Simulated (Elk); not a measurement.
# Gd (hcp type): the cost of one run

Method: DFT PBE, with the methods named in each step, in Elk 11.2.3 with local patches.

### 1 The structure to begin with

The structure is hexagonal, space group P6_3/mmc (No. 194). Conventional cell: a = 3.607 Å, b = 3.607 Å, c = 5.843 Å, α = 90.00°, β = 90.00°, γ = 120.00°. Gd (site symmetry -6m2) is surrounded by 12 Gd at 3.59 to 3.61 Å.

As a file:

```xyz
2
Lattice="3.6069 0.0000 0.0000 -1.8034 3.1236 0.0000 0.0000 0.0000 5.8431" Properties=species:S:1:pos:R:3 pbc="T T T"
Gd    0.0000    2.0824    1.4608
Gd    1.8034    1.0412    4.3823
```

Elk's input and logs are in atomic units (hartree, bohr).

Atoms are numbered in the order of the input: Gd1, Gd2.

### 2 Ground state, Elk

The input, elk.in:

```
tasks
  0

xctype
  20

rgkmax
  7.0

gmaxvr
  12.0

lmaxapw
  8

lmaxo
  6

lmaxi
  3

nrmtscf
  1.5

nempty
  12

epspot
  1e-06

epsengy
  1e-05

maxscl
  120

lradstp
  4

swidth
  0.003

reducebf
  0.5

spinpol
  .true.

sppath
  './'

avec
  6.81599612307 0.00000000000 0.00000000000
  -3.40799806152 5.90282579467 0.00000000000
  0.00000000000 0.00000000000 11.04191371937

atoms
  1
  'Gd.in'
  2
  0.333333333000 0.666666667000 0.250000000000   0.000 0.000 -0.500
  0.666666667000 0.333333333000 0.750000000000   0.000 0.000 -0.500

ngridk
  8 8 5
```

Elk's species files are used as shipped, but for the radius rmt:

```
Gd.in: 0.250000E-06    3.0800    53.5701    700    : rminsp, rmt, rmaxsp, nrmt
```

Run with:

```sh
$ OMP_NUM_THREADS=1 elk
```

**Question.** How long does this run take on 1 thread of Arm Neoverse V2, shared host, and how much memory does it need?

About 60 s, with a peak of 0.08 GiB.
